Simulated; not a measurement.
# ThTeO (PbFCl type): zero-pressure volume and bulk modulus with r²SCAN + D3(BJ)-ATM

One table from this session's results is given with a row withheld; the runs are named, their logs left out.

Method: DFT r²SCAN + D3(BJ)-ATM, scalar-relativistic, plane waves, PAW.

1 further run of the same task is left out (set aside as unsound or not needed).

### The starting structure

The structure is tetragonal, space group P4/nmm (No. 129). Conventional cell: a = 4.119 Å, b = 4.119 Å, c = 7.546 Å, α = 90.00°, β = 90.00°, γ = 90.00°. Th (site symmetry 4mm) has 4 O at 2.43 Å and 5 Te at 3.27 to 3.49 Å as nearest neighbours. Around O (site symmetry -4m2) lie 4 Th at 2.43 Å. Te (site symmetry 4mm) is surrounded by 5 Th at 3.27 to 3.49 Å.

Coordinates:

```cif
data_structure
_symmetry_space_group_name_H-M 'P4/nmm:1'
_symmetry_Int_Tables_number 129
_cell_length_a 4.1189
_cell_length_b 4.1189
_cell_length_c 7.5456
_cell_angle_alpha 90.000
_cell_angle_beta 90.000
_cell_angle_gamma 90.000
_cell_volume 128.02
loop_
_atom_site_label
_atom_site_type_symbol
_atom_site_symmetry_multiplicity
_atom_site_Wyckoff_symbol
_atom_site_fract_x
_atom_site_fract_y
_atom_site_fract_z
_atom_site_occupancy
Th1 Th 2 c 0.50000 0.00000 0.17003 1
O1 O 2 a 0.00000 0.00000 0.00000 1
Te1 Te 2 c 0.50000 0.00000 0.63261 1
```

An earlier run on this cell at PBE gave 2.56 GPa at 21.336 Å³/atom (6×6×4 mesh), mesh gap 0.11 eV.

The first run:

input.yaml

```yaml
crystal:
  lattice:
    - [4.1189372723, 0.0, 0.0]
    - [0.0, 4.1189372723, 0.0]
    - [0.0, 0.0, 7.5455666812]
  atoms:
    - { symbol: Th, position: [0.5, 0.0, 0.1700315295] }
    - { symbol: Th, position: [0.0, 0.5, 0.8299684705] }
    - { symbol: O, position: [0.0, 0.0, 0.0] }
    - { symbol: O, position: [0.5, 0.5, 0.0] }
    - { symbol: Te, position: [0.5, 0.0, 0.6326127134] }
    - { symbol: Te, position: [0.0, 0.5, 0.3673872866] }
basis:
  ecutwfc: 500
  ecutrho_ratio: 4
kpoints:
  mp_grid: { grid: [6, 6, 4] }
hamiltonian:
  xc: r2scan
  dispersion: d3bjatm
scf:
  occupations: { method: gaussian, width: 0.05 }
output:
  forces: true
  stress: true
  eigenvalues: true
relax:
  f_tol: 0.02
  max_steps: 40
  cell: { stress_tol: 0.2, fix: [volume] }
```

The run is started by

```bash
> dft run input.yaml --threads 8 --pin off --max-ram 12288MiB --backend cpu --events-out ev --progress --plain --runs-dir out
```

Among the steps run: At the given cell; Stepping to 21.588 Å³/atom; Stepping to 21.776 Å³/atom; Volume × 0.98 of the new zero; Volume × 1.02 of the new zero; Volume × 0.96 of the new zero; Volume × 1.04 of the new zero.

One of the session's tables, all rows but one given; the rest of the session is left out.

```
volume (Å³/atom)  energy (meV/atom)  pressure (GPa)
          20.905              10.05            3.96
          21.340                  ?               ?
          21.776               0.00            0.06
          22.211               1.07           -0.77
          22.647               2.18           -0.12
```

Q: Estimate the row for volume (Å³/atom) = 21.340 from the others.

Worked estimate for «energy (meV/atom)». A straight line through the neighbours (20.905, 10.05) and (21.776, 0.00) gives 10.05 + (0.00 − 10.05) × (21.340 − 20.905) / (21.776 − 20.905) = 5.03; a parabola fitted to 3 rows on both sides gives 3.00.

As computed: energy (meV/atom): 2.37; pressure (GPa): 1.76. In «energy (meV/atom)» the line misses by +2.66 and the parabola by +0.63.

volume (Å³/atom), energy (meV/atom) and a bar:
```
    20.90       10.0 ##############################
    21.34        2.4 #######
    21.78        0.0 
    22.21        1.1 ###
    22.65        2.2 #######
```

To keep in mind: Spin–orbit coupling is left out, though the cell holds Th; in elements this heavy it can shift levels and gaps by tenths of an eV.

Time and hardware: 8 of the runs behind this (inputs of 6 atoms) took 12 to 28 s of wall time each (median 22 s), on 8 threads of Arm Neoverse V1. Among them: PBE fixed-volume relaxation, 12 s. The hosts were shared, so the times are rough. The program was a development build.
